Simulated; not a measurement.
# LiAgAs: one candidate structure, part 3 of 3

Where does LiAgAs go from the start given, random cell with space group I4/mmm (No. 139)?

DFT PBE, scalar-relativistic, plane waves, PAW. Earlier steps stand in the parts before.

**5. Variant: structure, spin_polarized true**

input.yaml

```yaml
crystal:
  lattice:
    - [-2.5855774393, 2.5855774393, 4.9515624492]
    - [2.5855774393, -2.5855774393, 4.9515624492]
    - [2.5855774393, 2.5855774393, -4.9515624492]
  atoms:
    - { symbol: Li, position: [0.0, 0.5, 0.5], spin: 0.2 }
    - { symbol: Li, position: [0.5, 0.0, 0.5], spin: 0.2 }
    - { symbol: Ag, position: [0.1761328035, 0.1761328035, 0.0], spin: 0.2 }
    - { symbol: Ag, position: [0.8238671965, 0.8238671965, 0.0], spin: 0.2 }
    - { symbol: As, position: [0.25, 0.75, 0.5], spin: 0.2 }
    - { symbol: As, position: [0.75, 0.25, 0.5], spin: 0.2 }
basis:
  ecutwfc: 420
kpoints:
  mp_grid: { grid: [10, 10, 10] }
hamiltonian:
  xc: pbe
scf:
  occupations: { method: gaussian, width: 0.1 }
output:
  forces: true
  eigenvalues: true
  stress: true
magnetization:
  spin_polarized: true
```

The run is started by

```
$ dft run input.yaml --threads 1 --pin off --max-ram 2560MiB --backend cpu --events-out ev --progress --plain --runs-dir out
```

Log, shortened:

```text
Warning: RAYON_NUM_THREADS=1 ignored (pool sized by the plan → 1); use --threads N
[...]
Pseudopotentials: kind: paw
Pseudopotential: Li, paw, valence charge 3, recommended cutoff 420 eV (normal), Li.paw
Pseudopotential: Ag, paw, valence charge 19, recommended cutoff 420 eV (normal), Ag.paw
Pseudopotential: As, paw, valence charge 15, recommended cutoff 420 eV (normal), As.paw
Functional definition: PBE
[...]
Crystal: 6 atoms, lattice volume = 132.409 Å³
Basis set: ecut = 420 eV, 2601 PW (Γ), exchange–correlation on 90×90×90 points (8 copies of the dense FFT grid, shifted against one another)
[...]
WARN: the starting moments were not kept: the SCF closed with an absolute magnetisation of 5.8e-6 μB, where they sum to 1.2 μB in size (6 sites). That is at most 0.1 of that sum. Measured as dr2_m measures the in/out step, that magnetisation stands 1.5e-12 eV from none, at or under the [...]
Fermi energy:    7.728948 eV
[...]
--- Forces (eV/Å), atoms counted from 1 ---
  atom   1  Li     0.00000000     0.00000000     0.00000000
  atom   2  Li     0.00000000     0.00000000     0.00000000
  atom   3  Ag     0.00000000     0.00000000    -0.00051931
  atom   4  Ag     0.00000000     0.00000000     0.00051931
  atom   5  As     0.00000000     0.00000000     0.00000000
  atom   6  As    -0.00000000    -0.00000000     0.00000000
[...]
--- Stress (GPa, compression-positive) ---
       -0.000660       0.000000       0.000000
        0.000000      -0.000660       0.000000
        0.000000      -0.000000       0.011346
  P = ⅓ Tr σ = 0.0033 GPa (0.033 kbar)
--- Band table (eV; the first three rows and the last of 204) ---
[...]
```

It took 78 s on 1 thread of Arm Neoverse V2, shared host; peak memory 1 GiB.

| run | ending | energy change | pressure (GPa) | gap (eV) | force (eV/Å) | cycles | time |
| --- | --- | --- | --- | --- | --- | --- | --- |
| step 4 | converged | 0 | 0.0 | 0.00 | 0.00 | - | 2.6 min |
| variant | converged | 0.0 meV/atom | 0.0 | 0.00 | 0.00 | 16 | 78 s |


**6. Results**

What follows sums up all 3 parts. Changes of volume or cell count from the first structure of part 1.

Formation energies count from the elements, computed with the same settings in runs not shown here.

| quantity | value |
| --- | --- |
| cell (conventional) | a = 5.171 Å, b = 5.171 Å, c = 9.903 Å, α = 90.00°, β = 90.00°, γ = 90.00° |
| space group | I4/mmm (No. 139) |
| volume | 22.07 Å³/atom |
| gap on the mesh | none (metal) |
| formation energy from the elements | -0.109 eV/atom |

The space group stayed I4/mmm, and from the first guess the volume went from 19.66 to 22.07 Å³/atom. With -0.11 eV/atom it lies under the elements, which doesn't yet make it stable against other compounds of them.
